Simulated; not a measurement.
# Be2Ge: how the settings move a single-point run, part 2 of 2

Aim: see which settings change the result for Be2Ge, by how much, and at what cost. The cell is built on a prototype (antifluorite) and needn't be the phase found in nature.

Reference level DFT, HSE06, plane waves, PAW.

## Step 6: Variant: exchange pbe, correlation pbe, coeff 0.4, omega 0.5

input.yaml

```yaml
crystal:
  lattice:
    - [0.0, 2.6783040144, 2.6783040144]
    - [2.6783040144, 0.0, 2.6783040144]
    - [2.6783040144, 2.6783040144, 0.0]
  atoms:
    - { symbol: Ge, position: [0.0, 0.0, 0.0] }
    - { symbol: Be, position: [0.25, 0.25, 0.25] }
    - { symbol: Be, position: [0.75, 0.75, 0.75] }
kpoints:
  mp_grid: { grid: [4, 4, 4] }
hamiltonian:
  xc: { exchange: pbe, correlation: pbe, exx: { coeff: 0.4, omega: 0.5 } }
scf:
  occupations: { method: fermi_dirac, width: 0.02 }
  n_extra_bands: 4
output:
  forces: true
  stress: true
  eigenvalues: true
```

On the command line:

```bash
> dft run input.yaml --threads 4 --pin off --max-ram 3686MiB --backend cpu --events-out ev --progress --plain --runs-dir out
```

The program printed, cut to the lines that bear on the results:

```text
Warning: output.stress: scf.convergence.dr2_threshold = 1e-7 eV (the SCF's general default) is looser than the 3e-10 eV advised for a printed stress (1e-10 eV for each atom of the cell: 3). What an SCF threshold leaves in a stress goes as its square root, and in the free energy as the [...]
Warning: output.stress: scf.exx.energy_threshold = 1e-6 eV is looser than the 3e-8 eV advised for a stress under a hybrid functional (1e-8 eV for each atom of the cell: 3). Every SCF of the exchange loop can meet its threshold on dr2 while the loop round them stops early: no threshold on [...]
Warning: RAYON_NUM_THREADS=4 ignored (pool sized by the plan → 4); use --threads N
scf.n_extra_bands = 4 over 9 filled bands (N_el = 18.0): the run solves 13 bands
[...]
Pseudopotentials: kind: paw
Pseudopotential: Ge, paw, valence charge 14, recommended cutoff 420 eV (normal), Ge.paw
Pseudopotential: Be, paw, valence charge 2, recommended cutoff 420 eV (normal), Be.paw
Functional definition: unnamed
[...]
Crystal: 3 atoms, lattice volume = 38.425 Å³
Basis set: ecut = 420 eV, 749 PW (Γ), exchange–correlation on 54×54×54 points (8 copies of the dense FFT grid, shifted against one another)
[...]
hybrid outer 2: dexx = +2.338e-6 eV, tail = 4.54e-8 eV, Δε = 3.91e-3 eV (about 1.17e-4 eV left of the loop's levels)
hybrid SCF converged: 2 outer / 10 inner (+7 warm-up), last move |dexx| = 2.34e-6 eV, tail = 4.54e-8 eV
Stability not checked: this state was not tested for a lower state beside it, because the functional holds exact exchange (a hybrid, or Hartree-Fock), whose exchange loop this test does not read (fock_operator; see scf.lower_state_search)
Free energy (F): -4481.200721 eV
Frozen-core exchange: fock
[...]
E sigma→0 (E₀):  -4481.200688 eV
Entropy (-TS):   -0.000065 eV (-0.022 meV/atom)
Fermi energy:    9.227446 eV
[...]
--- Forces (eV/Å), atoms counted from 1 ---
  atom   1  Ge    -0.00000000     0.00000000     0.00000000
  atom   2  Be    -0.00000000     0.00000000    -0.00000000
  atom   3  Be    -0.00000000    -0.00000000    -0.00000000
[...]
--- Stress (GPa, compression-positive) ---
        0.657861      -0.000000      -0.000000
        0.000000       0.657861       0.000000
        0.000000      -0.000000       0.657861
  P = ⅓ Tr σ = 0.6579 GPa (6.579 kbar)
--- Band table (eV; the first three rows and the last of 8) ---
  k-point 0: bands = ["-20.1774", "-20.1774", "-20.1774", "-20.1424", "-20.1424", "-5.1766", "9.6546", "9.6546", "9.6546", "9.9824", "9.9824", "9.9824", "14.3296"]
[...]
```

It took 10 s on 4 threads of an x86-64 CPU, shared host; peak memory 0.59 GiB.

Total energies don't compare across a change of functional; the pressure goes from 0.2 to 0.7 GPa.

## Step 7: Variant: exchange pbe, correlation pbe, coeff 0.05, omega 0.2078

input.yaml

```yaml
crystal:
  lattice:
    - [0.0, 2.6783040144, 2.6783040144]
    - [2.6783040144, 0.0, 2.6783040144]
    - [2.6783040144, 2.6783040144, 0.0]
  atoms:
    - { symbol: Ge, position: [0.0, 0.0, 0.0] }
    - { symbol: Be, position: [0.25, 0.25, 0.25] }
    - { symbol: Be, position: [0.75, 0.75, 0.75] }
kpoints:
  mp_grid: { grid: [4, 4, 4] }
hamiltonian:
  xc:
    exchange: pbe
    correlation: pbe
    exx: { coeff: 0.05, omega: 0.2078 }
scf:
  occupations: { method: fermi_dirac, width: 0.02 }
  n_extra_bands: 4
output:
  forces: true
  stress: true
  eigenvalues: true
```

On the command line:

```bash
> dft run input.yaml --threads 4 --pin off --max-ram 3686MiB --backend cpu --events-out ev --progress --plain --runs-dir out
```

The program printed, cut to the lines that bear on the results:

```text
Warning: output.stress: scf.convergence.dr2_threshold = 1e-7 eV (the SCF's general default) is looser than the 3e-10 eV advised for a printed stress (1e-10 eV for each atom of the cell: 3). What an SCF threshold leaves in a stress goes as its square root, and in the free energy as the [...]
Warning: output.stress: scf.exx.energy_threshold = 1e-6 eV is looser than the 3e-8 eV advised for a stress under a hybrid functional (1e-8 eV for each atom of the cell: 3). Every SCF of the exchange loop can meet its threshold on dr2 while the loop round them stops early: no threshold on [...]
Warning: RAYON_NUM_THREADS=4 ignored (pool sized by the plan → 4); use --threads N
scf.n_extra_bands = 4 over 9 filled bands (N_el = 18.0): the run solves 13 bands
[...]
Pseudopotentials: kind: paw
Pseudopotential: Ge, paw, valence charge 14, recommended cutoff 420 eV (normal), Ge.paw
Pseudopotential: Be, paw, valence charge 2, recommended cutoff 420 eV (normal), Be.paw
Functional definition: unnamed
[...]
Crystal: 3 atoms, lattice volume = 38.425 Å³
Basis set: ecut = 420 eV, 749 PW (Γ), exchange–correlation on 54×54×54 points (8 copies of the dense FFT grid, shifted against one another)
[...]
hybrid outer 2: dexx = +3.377e-10 eV, tail = 6.56e-9 eV, Δε = 2.49e-4 eV (about 1.05e-4 eV left of the loop's levels)
hybrid SCF converged: 2 outer / 7 inner (+5 warm-up), last move |dexx| = 3.38e-10 eV, tail = 6.56e-9 eV
Stability not checked: this state was not tested for a lower state beside it, because the functional holds exact exchange (a hybrid, or Hartree-Fock), whose exchange loop this test does not read (fock_operator; see scf.lower_state_search)
Free energy (F): -4479.793312 eV
Frozen-core exchange: fock
[...]
E sigma→0 (E₀):  -4479.793094 eV
Entropy (-TS):   -0.000436 eV (-0.145 meV/atom)
Fermi energy:    9.177370 eV
[...]
--- Forces (eV/Å), atoms counted from 1 ---
  atom   1  Ge     0.00000000    -0.00000000    -0.00000000
  atom   2  Be    -0.00000000    -0.00000000     0.00000000
  atom   3  Be    -0.00000000    -0.00000000    -0.00000000
[...]
--- Stress (GPa, compression-positive) ---
        0.872925       0.000000      -0.000000
        0.000000       0.872925       0.000000
        0.000000      -0.000000       0.872925
  P = ⅓ Tr σ = 0.8729 GPa (8.729 kbar)
--- Band table (eV; the first three rows and the last of 8) ---
  k-point 0: bands = ["-16.3528", "-16.3528", "-16.3528", "-16.3085", "-16.3085", "-3.9892", "9.6685", "9.6685", "9.6685", "9.8558", "9.8558", "9.8558", "13.7555"]
[...]
```

Wall time 8 s (4 threads of an x86-64 CPU, shared host); peak memory 0.59 GiB.

A change of functional puts the total energy on another scale; the pressure goes from 0.2 to 0.9 GPa. At this fixed cell a higher pressure means that this functional prefers a larger volume than the reference.

## Step 8: Variant: mixing.ndim 1

input.yaml

```yaml
crystal:
  lattice:
    - [0.0, 2.6783040144, 2.6783040144]
    - [2.6783040144, 0.0, 2.6783040144]
    - [2.6783040144, 2.6783040144, 0.0]
  atoms:
    - { symbol: Ge, position: [0.0, 0.0, 0.0] }
    - { symbol: Be, position: [0.25, 0.25, 0.25] }
    - { symbol: Be, position: [0.75, 0.75, 0.75] }
kpoints:
  mp_grid: { grid: [4, 4, 4] }
hamiltonian:
  xc: hse06
scf:
  occupations: { method: fermi_dirac, width: 0.02 }
  n_extra_bands: 4
  mixing: { ndim: 1 }
  max_iter: 98
output:
  forces: true
  stress: true
  eigenvalues: true
```

On the command line:

```bash
> dft run input.yaml --threads 4 --pin off --max-ram 3686MiB --backend cpu --events-out ev --progress --plain --runs-dir out
```

The program printed, cut to the lines that bear on the results:

```text
Warning: output.stress: scf.convergence.dr2_threshold = 1e-7 eV (the SCF's general default) is looser than the 3e-10 eV advised for a printed stress (1e-10 eV for each atom of the cell: 3). What an SCF threshold leaves in a stress goes as its square root, and in the free energy as the [...]
Warning: output.stress: scf.exx.energy_threshold = 1e-6 eV is looser than the 3e-8 eV advised for a stress under a hybrid functional (1e-8 eV for each atom of the cell: 3). Every SCF of the exchange loop can meet its threshold on dr2 while the loop round them stops early: no threshold on [...]
Warning: RAYON_NUM_THREADS=4 ignored (pool sized by the plan → 4); use --threads N
scf.n_extra_bands = 4 over 9 filled bands (N_el = 18.0): the run solves 13 bands
[...]
Pseudopotentials: kind: paw
Pseudopotential: Ge, paw, valence charge 14, recommended cutoff 420 eV (normal), Ge.paw
Pseudopotential: Be, paw, valence charge 2, recommended cutoff 420 eV (normal), Be.paw
Functional definition: HSE06
[...]
Crystal: 3 atoms, lattice volume = 38.425 Å³
Basis set: ecut = 420 eV, 749 PW (Γ), exchange–correlation on 54×54×54 points (8 copies of the dense FFT grid, shifted against one another)
[...]
hybrid outer 2: dexx = +1.471e-7 eV, tail = 1.26e-8 eV, Δε = 1.42e-3 eV (about 6.28e-5 eV left of the loop's levels)
hybrid SCF converged: 2 outer / 13 inner (+8 warm-up), last move |dexx| = 1.47e-7 eV, tail = 1.26e-8 eV
Stability not checked: this state was not tested for a lower state beside it, because the functional holds exact exchange (a hybrid, or Hartree-Fock), whose exchange loop this test does not read (fock_operator; see scf.lower_state_search)
Free energy (F): -4480.691686 eV
Frozen-core exchange: fock
[...]
E sigma→0 (E₀):  -4480.691661 eV
Entropy (-TS):   -0.000051 eV (-0.017 meV/atom)
Fermi energy:    9.316541 eV
[...]
--- Forces (eV/Å), atoms counted from 1 ---
  atom   1  Ge     0.00000000    -0.00000000    -0.00000000
  atom   2  Be     0.00000000    -0.00000000     0.00000000
  atom   3  Be     0.00000000    -0.00000000     0.00000000
[...]
--- Stress (GPa, compression-positive) ---
        0.208826       0.000000       0.000000
       -0.000000       0.208826      -0.000000
        0.000000       0.000000       0.208826
  P = ⅓ Tr σ = 0.2088 GPa (2.088 kbar)
--- Band table (eV; the first three rows and the last of 8) ---
  k-point 0: bands = ["-19.0447", "-19.0447", "-19.0447", "-19.0054", "-19.0054", "-5.2844", "9.6397", "9.6397", "9.6397", "10.0260", "10.0260", "10.0260", "14.3526"]
[...]
```

Wall time 9.2 s (4 threads of an x86-64 CPU, shared host); peak memory 0.59 GiB.

The changed mixing doesn't alter the result here (within 0.5 meV/atom).

## Step 9: Side by side

What follows sums up all 2 parts.

| run | ending | energy change | pressure (GPa) | gap (eV) | force (eV/Å) | cycles | time |
| --- | --- | --- | --- | --- | --- | --- | --- |
| reference | converged | 0 | 0.2 | 0.00 | 0.00 | 15 | 14 s |
| 1: mp_grid.grid [6, 6, 6], xc pbesol, accuracy low | converged | not comparable | -1.5 | 0.00 | 0.00 | 7 | 1.4 s |
| 2: exchange pbe, correlation pbe, coeff 1.0, omega 0.5 | converged | not comparable | 0.5 | 0.00 | 0.00 | 25 | 15 s |
| 3: exchange pbe, correlation pbe, coeff 0.1, omega 0.3 | converged | not comparable | 0.8 | 0.00 | 0.00 | 12 | 13 s |
| 4: exchange pbe, correlation pbe, coeff 0.4, omega 0.5 | converged | not comparable | 0.7 | 0.00 | 0.00 | 17 | 10 s |
| 5: exchange pbe, correlation pbe, coeff 0.05, omega 0.2078 | converged | not comparable | 0.9 | 0.00 | 0.00 | 12 | 8 s |
| 6: mixing.ndim 1 | converged | 0.0 meV/atom | 0.2 | 0.00 | 0.00 | 21 | 9.2 s |

Times don't compare one to one where runs were asked for different outputs or read a saved state (see the inputs); cycles may leave out searches for a lower state.

Residual by cycle in the longest SCF loop of each run; runs are numbered as in the table. The quantity is the density residual dr2, in eV.

| cycle | reference | run 1 | run 2 | run 3 | run 4 | run 5 | run 6 |
| --- | --- | --- | --- | --- | --- | --- | --- |
| 1 | 0.00264 | 0.00332 | 0.00344 | 0.00257 | 0.00281 | 0.00255 | 0.00264 |
| 2 | 7.3e-5 | 0.00188 | 9.6e-5 | 7.4e-5 | 7.5e-5 | 7.4e-5 | 7.3e-5 |
| 3 | 1.6e-5 | 2.5e-4 | 2.2e-5 | 1.5e-5 | 1.7e-5 | 1.5e-5 | 1.6e-5 |
| 4 | 2.7e-6 | 4.9e-5 | 2.8e-6 | 2.6e-6 | 4.7e-6 | 2.6e-6 | 4.3e-6 |
| 5 | 1.3e-8 | 1.4e-5 | 5.8e-8 | 1.5e-8 | 2.0e-7 | 1.7e-8 | 1.4e-6 |
| 6 | - | 5.0e-7 | 1.1e-9 | - | 7.7e-9 | - | 4.8e-7 |
| 7 | - | 2.6e-9 | 4.3e-11 | - | 1.9e-11 | - | 1.5e-7 |
| 8 | - | - | - | - | - | - | 5.2e-8 |

«mixing.ndim 1» leaves the energy as it was. Of the variants the dearest is «exchange pbe, correlation pbe, coeff 1.0, omega 0.5» (15 s), the cheapest «mp_grid.grid [6, 6, 6], xc pbesol, accuracy low» (1.4 s), on a shared host.
